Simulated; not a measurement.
# TbBe2H2: a closer look at a trial structure

Aim: for this structure of TbBe2H2, see whether it has a gap, which orbitals make up the states near it and how charge is shared.

Method: DFT PBE, scalar-relativistic, plane waves, PAW; 4f electrons in the core of a trivalent norm-conserving potential.

1 further run of the same task is left out (it didn't finish). Runs told in other sessions of the task aren't counted.

## Step 1: The system as given

It takes space group P6/mmm (No. 191, hexagonal). Conventional cell: a = 3.729 Å, b = 3.729 Å, c = 4.891 Å, α = 90.00°, β = 90.00°, γ = 120.00°. Around Tb (site symmetry 6/mmm) lie 2 H at 2.02 Å. Be (site symmetry -6m2) has 3 Be at 2.15 Å and 6 H at 2.20 Å in its first shell of neighbours. H (site symmetry 6mm) is surrounded by 1 H at 0.86 Å.

Structure file:

```cif
data_structure
_symmetry_space_group_name_H-M 'P 1'
_symmetry_Int_Tables_number 1
_cell_length_a 3.7293
_cell_length_b 3.7293
_cell_length_c 4.8914
_cell_angle_alpha 90.000
_cell_angle_beta 90.000
_cell_angle_gamma 120.000
_cell_volume 58.92
loop_
_atom_site_label
_atom_site_type_symbol
_atom_site_fract_x
_atom_site_fract_y
_atom_site_fract_z
_atom_site_occupancy
Tb1 Tb 0.00000 0.00000 0.50000 1
Be1 Be 0.33333 0.66667 0.00000 1
Be2 Be 0.66667 0.33333 0.00000 1
H1 H 0.00000 0.00000 0.08780 1
H2 H 0.00000 0.00000 0.91220 1
```

It is the end of an earlier relaxation with the same method, from a generated guess; it needn't be the stable form of this composition. At a tolerance of 0.05 Å it has space group P6/mmm (No. 191); it has 11.78 Å³/atom, an uncorrected energy of +0.62 eV/atom over the elements.

## Step 2: Bands, states and charges

Input file input.yaml:

```yaml
crystal:
  lattice:
    - [3.7293417266, 0.0, 0.0]
    - [-1.8646708633, 3.2297046747, 0.0]
    - [0.0, 0.0, 4.8913980331]
  atoms:
    - { symbol: Tb, position: [0.0, 0.0, 0.5] }
    - { symbol: Be, position: [0.3333333333, 0.6666666667, 0.0] }
    - { symbol: Be, position: [0.6666666667, 0.3333333333, 0.0] }
    - { symbol: H, position: [0.0, 0.0, 0.0878033235] }
    - { symbol: H, position: [0.0, 0.0, 0.9121966765] }
basis:
  ecutwfc: 690
kpoints:
  mp_grid: { grid: [12, 12, 8] }
  band_path:
    path:
      - [[0.0, 0.0, 0.0], [0.5, 0.0, 0.0], [0.33333333, 0.33333333, 0.0], [0.0, 0.0, 0.0], [0.0, 0.0, 0.5], [0.5, 0.0, 0.5], [0.33333333, 0.33333333, 0.5], [0.0, 0.0, 0.5]]
      - [[0.5, 0.0, 0.5], [0.5, 0.0, 0.0]]
      - [[0.33333333, 0.33333333, 0.5], [0.33333333, 0.33333333, 0.0]]
    npoints: 14
hamiltonian:
  xc: pbe
  pseudopotentials:
    kind: paw
    paw: { Tb: "pseudopotentials/pbe/nc/lanthanide_3plus/Tb.nc.paw" }
scf:
  occupations: { method: gaussian, width: 0.1 }
  n_extra_bands: 12
output:
  forces: true
  stress: true
  eigenvalues: true
  populations: true
  dos: { projected: true, de: 0.02, nscf_kmesh: { grid: [15, 15, 10] } }
  bader: true
```

Command:

```
dft run input.yaml --threads 1 --pin off --max-ram 2560MiB --backend cpu --events-out ev --progress --plain --runs-dir out
```

Log:

```text
Error: output.bader: true with hamiltonian.pseudopotentials: <unaugmented record beside PAW files> — this reads the all-electron partial waves of every species, and a norm-conserving record has none; drop the request, or put every species on PAW files
```

It took 0.15 s on 1 thread of Intel Xeon at 2.50GHz (Skylake/Cascade Lake), shared host; peak memory 0.075 GiB.

The input was turned down before any cycle.

## Step 3: Bands, states and charges

input.yaml: that of step 2 with these lines changed.

```diff
@@ -15,8 +15,2 @@
   mp_grid: { grid: [12, 12, 8] }
-  band_path:
-    path:
-      - [[0.0, 0.0, 0.0], [0.5, 0.0, 0.0], [0.33333333, 0.33333333, 0.0], [0.0, 0.0, 0.0], [0.0, 0.0, 0.5], [0.5, 0.0, 0.5], [0.33333333, 0.33333333, 0.5], [0.0, 0.0, 0.5]]
-      - [[0.5, 0.0, 0.5], [0.5, 0.0, 0.0]]
-      - [[0.33333333, 0.33333333, 0.5], [0.33333333, 0.33333333, 0.0]]
-    npoints: 14
 hamiltonian:
@@ -35,2 +29,2 @@
   dos: { projected: true, de: 0.02, nscf_kmesh: { grid: [15, 15, 10] } }
-  bader: true
+  bader: false
```

Command:

```
dft run input.yaml --threads 1 --pin off --max-ram 2560MiB --backend cpu --events-out ev --progress --plain --runs-dir out
```

Log:

```text
Warning: RAYON_NUM_THREADS=1 ignored (pool sized by the plan → 1); use --threads N
Tb: read from a norm-conserving record beside PAW files; such a site has no one-centre terms, and under a hybrid no exact exchange with its core (scaled_semilocal), whatever hamiltonian.pseudopotentials.frozen_core_exchange says
scf.n_extra_bands = 12 over 9 filled bands (N_el = 17.0): the run solves 21 bands
Engine: dft, x86_64-unknown-linux-gnu
Pseudopotentials: kind: paw
Pseudopotential: Tb, nc, valence charge 11, recommended cutoff 680.284656 eV (normal), <dir>
Pseudopotential: Be, paw, valence charge 2, recommended cutoff 420 eV (normal), Be.paw
Pseudopotential: H, paw, valence charge 1, recommended cutoff 420 eV (normal), H.paw
Functional definition: PBE
  parameter kappa = 0.804
  parameter beta = 0.06672455060314922
  exchange = pbe_x(kappa = kappa, mu = beta*pi^2/3)
  correlation = pbe_c(beta = beta)
Crystal: 5 atoms, lattice volume = 58.915 Å³
Basis set: ecut = 690 eV, 2391 PW (Γ), exchange–correlation on 64×64×90 points (8 copies of the dense FFT grid, shifted against one another)
Bands: 21, of which v1, the nominal top of the filled ones, is band 9 counted from 1 (8 counted from 0)
Symmetry: 24 space group operations
Space group: P6/mmm (ITA 191), of the structure as read, at distance tolerance 3.9e-5 Å
k-points: 95 of 1152
Non-local potential: Tb, projectors of the file, l = 0: 2, l = 1: 2, l = 2: 2, l = 3: 1
Non-local potential: Be, projectors of the file, l = 0: 2, l = 1: 2, l = 2: 1
Non-local potential: H, projectors of the file, l = 0: 2, l = 1: 1
PAW form: soft (Blöchl's): semilocal exchange-correlation on the pseudo side does not see the compensation charge
PAW one-centre angular grid: Be, 110 points (default); XC on 64 Gauss nodes
PAW one-centre angular grid: H, 110 points (default); XC on 64 Gauss nodes
Initial density: superposition of atomic densities (chi_scale 0.1, normalization cell, long waves kept (reshape's long-wave potential 0.05 eV rms))
Initial wavefunctions: pseudopotential atomic-orbital guess
Functional: x = pbe(κ = 0.804, μ = 0.2195149727645171), c = pbe(β = 0.06672455060314922)
SCF iter   1: F=—  HF=-1375.394983 eV  |F-HF|=—  |Δ(HF+E_count)|=         —  Δρ=4.41e-2  dr2=3.94e0  ethr=3.10e-3  ⟨swp⟩=6.1  Hψ=11775  notcnv=0  defer=30
preconditioner: auto → none  [metal: Δε(μ)=0.045 eV  Ē_g=10.598 eV  σ=0.100 eV  W_gap=0.25  n_scr=8 (ndim 8)  ℏωp=14.5 eV  f_vac=0.000  D(μ)=2.80/eV (n_scr^D=22)  sad-step TF]
SCF iter   2: F=—  HF=-1374.748634 eV  |F-HF|=—  |Δ(HF+E_count)|=   6.46e-1  Δρ=1.91e-2  dr2=6.31e-1  ethr=3.10e-3  ⟨swp⟩=2.1  Hψ=3442  notcnv=0  defer=548
SCF iter   3: F=—  HF=-1374.628995 eV  |F-HF|=—  |Δ(HF+E_count)|=   1.20e-1  Δρ=3.04e-3  dr2=1.05e-2  ethr=3.10e-3  ⟨swp⟩=2.4  Hψ=2335  notcnv=0  defer=548
SCF iter   4: F=—  HF=-1374.627517 eV  |F-HF|=—  |Δ(HF+E_count)|=   1.48e-3  Δρ=1.42e-3  dr2=1.48e-3  ethr=6.15e-5  ⟨swp⟩=2.5  Hψ=2378  notcnv=0  defer=562
SCF iter   5: F=—  HF=-1374.627145 eV  |F-HF|=—  |Δ(HF+E_count)|=   3.71e-4  Δρ=3.26e-4  dr2=2.53e-5  ethr=8.70e-6  ⟨swp⟩=2.4  Hψ=1897  notcnv=0  defer=562
SCF iter   6: F=—  HF=-1374.627141 eV  |F-HF|=—  |Δ(HF+E_count)|=   3.95e-6  Δρ=6.05e-5  dr2=8.05e-7  ethr=1.49e-7  ⟨swp⟩=3.0  Hψ=2669  notcnv=0  defer=562
SCF iter   7: F=-1374.627142 eV  HF=-1374.627142 eV  |F-HF|=6.31e-8  |Δ(HF+E_count)|=   4.96e-7  Δρ=1.02e-5  dr2=9.22e-8  ethr=5.88e-10  ⟨swp⟩=12.3  Hψ=13468  notcnv=0
SCF 1 converged in 7 iterations: F = -1374.627142 eV  dr2 = 9.22e-8
NSCF: frozen V_eff on 162 k-points
SCF converged after 7 iterations
Free energy (F): -1374.627142 eV
Harris-Foulkes:  -1374.627142 eV  (|F-HF|=6.31e-8)
Internal energy: -1374.611592 eV  (E = F + TS)
E sigma→0 (E₀):  -1374.619367 eV
Entropy (-TS):   -0.015550 eV (-3.110 meV/atom)
Fermi energy:    7.754233 eV
--- Per-component energies (eV) ---
  E_band       = -128.961262
  E_kinetic    = 344.421628
  E_local      = -635.389283  (includes V_loc(G=0)·N_el)
  E_nonlocal   = 44.379958
  E_hartree    = 190.531929
  E_xc         = -348.608571
  E_vxc        = -259.373389  (∫ρ·V_xc dr)
  E_paw        = -120.074401  (= ΣΔE_a)
  E_vpaw       = -4.058429  (= ΣTr[D̂ρ^β])
  E_aug_tail   = 0.000010  (compensation charges beyond the density's cutoff)
  E_ewald      = -849.872863
  E_smearing   = -0.015550  (= −TS)
  E_closure    = 0.000000  (closes the sum)
  Σ components = -1374.627142   (vs F -1374.627142, Δ=0.00e0)
--- Forces (eV/Å), atoms counted from 1 ---
  atom   1  Tb    -0.00000000     0.00000000     0.00000000
  atom   2  Be     0.00000000    -0.00000000     0.00000000
  atom   3  Be     0.00000000     0.00000000     0.00000000
  atom   4  H      0.00000000     0.00000000     0.00995025
  atom   5  H     -0.00000000    -0.00000000    -0.00995025
  max |Σ_I F_I| component: 7.40e-17 eV/Å
--- Stress (GPa, compression-positive) ---
       -0.020080      -0.000000      -0.000000
       -0.000000      -0.020080       0.000000
       -0.000000       0.000000       0.009414
  P = ⅓ Tr σ = -0.0102 GPa (-0.102 kbar)
--- Band table (eV; the first three rows and the last of 95) ---
  k-point 0: bands = ["-37.9528", "-14.8557", "-14.4826", "-14.4826", "-3.3615", "4.4483", "6.0516", "8.6593", "8.6593", "9.7630", "11.5349", "11.5349", "11.6532", "11.6532", "12.2478", "12.2478", "14.0577", "14.9261", "15.3605", "16.2656", "19.9077"]
  k-point 1: bands = ["-37.9527", "-14.8679", "-14.4824", "-14.4824", "-3.2419", "4.3447", "5.9200", "8.7367", "8.7367", "9.7348", "10.9762", "10.9762", "11.4696", "11.4696", "13.0017", "13.0017", "13.2183", "14.8769", "16.3212", "16.8883", "20.2533"]
  k-point 2: bands = ["-37.9525", "-14.8971", "-14.4819", "-14.4819", "-2.9299", "3.9257", "5.9185", "8.9654", "8.9654", "9.0936", "10.3828", "10.3828", "11.0060", "11.0060", "13.3479", "14.1450", "14.1450", "14.7717", "16.4412", "18.7056", "21.1903"]
  k-point 94: bands = ["-37.9267", "-14.8636", "-14.7311", "-14.7311", "-1.4252", "3.9094", "3.9094", "6.8856", "7.4206", "7.4206", "10.8291", "12.3983", "12.3983", "12.8274", "13.1864", "13.1864", "16.7831", "16.7831", "18.6673", "18.6673", "22.1528"]
--- Löwdin populations: 5 sites ---
  site symbol       q [e]
     0     Tb     11.5536
     1     Be      1.0831
     2     Be      1.0831
     3      H      1.0354
     4      H      1.0354
  spilling = 0.071145 (of n_electrons = 17.000000)
```

Wall time 46 s (1 thread of Intel Xeon at 2.50GHz (Skylake/Cascade Lake), shared host); peak memory 0.54 GiB.

Site by site:

| atom | Löwdin electrons |
| --- | --- |
| Tb1 | 11.55 |
| Be2 | 1.08 |
| Be3 | 1.08 |
| H4 | 1.04 |
| H5 | 1.04 |

The Löwdin counts miss 1.21 of the 17 electrons, which the atomic orbitals do not span, so they are no charges.

States per cell in windows of 1 eV, from dos.tsv and pdos.tsv (zero at the Fermi level):

```
from  to  total  Tb 6s  Tb 5d  Be 2s  H 1s
  -8  -7   0.00   0.00   0.00   0.00  0.00
  -7  -6   0.00   0.00   0.00   0.00  0.00
  -6  -5   0.00   0.00   0.00   0.00  0.00
  -5  -4   0.71   0.05   0.20   0.41  0.02
  -4  -3   1.46   0.28   0.27   0.69  0.13
  -3  -2   1.16   0.20   0.34   0.37  0.10
  -2  -1   1.82   0.17   0.80   0.32  0.16
  -1   0   1.80   0.03   0.97   0.15  0.08
   0   1   2.02   0.05   1.04   0.12  0.19
   1   2   1.60   0.03   0.64   0.23  0.19
   2   3   2.00   0.11   0.88   0.24  0.21
   3   4   2.61   0.09   1.55   0.25  0.13
   4   5   1.70   0.04   1.06   0.22  0.01
   5   6   1.43   0.12   0.73   0.03  0.03
```

A further 10 or so states lie below the table's range.

## Step 4: Summary of results

| quantity | value |
| --- | --- |
| gap | none (metal) |
| states at the Fermi level | 3.16 per eV per cell |

**Reading.** There is no gap at this level. Spin-orbit coupling is left out, which matters for the bands of Tb. The lanthanide's 4f electrons sit in the core of its potential, so it is trivalent by construction and shows no f bands or moments.

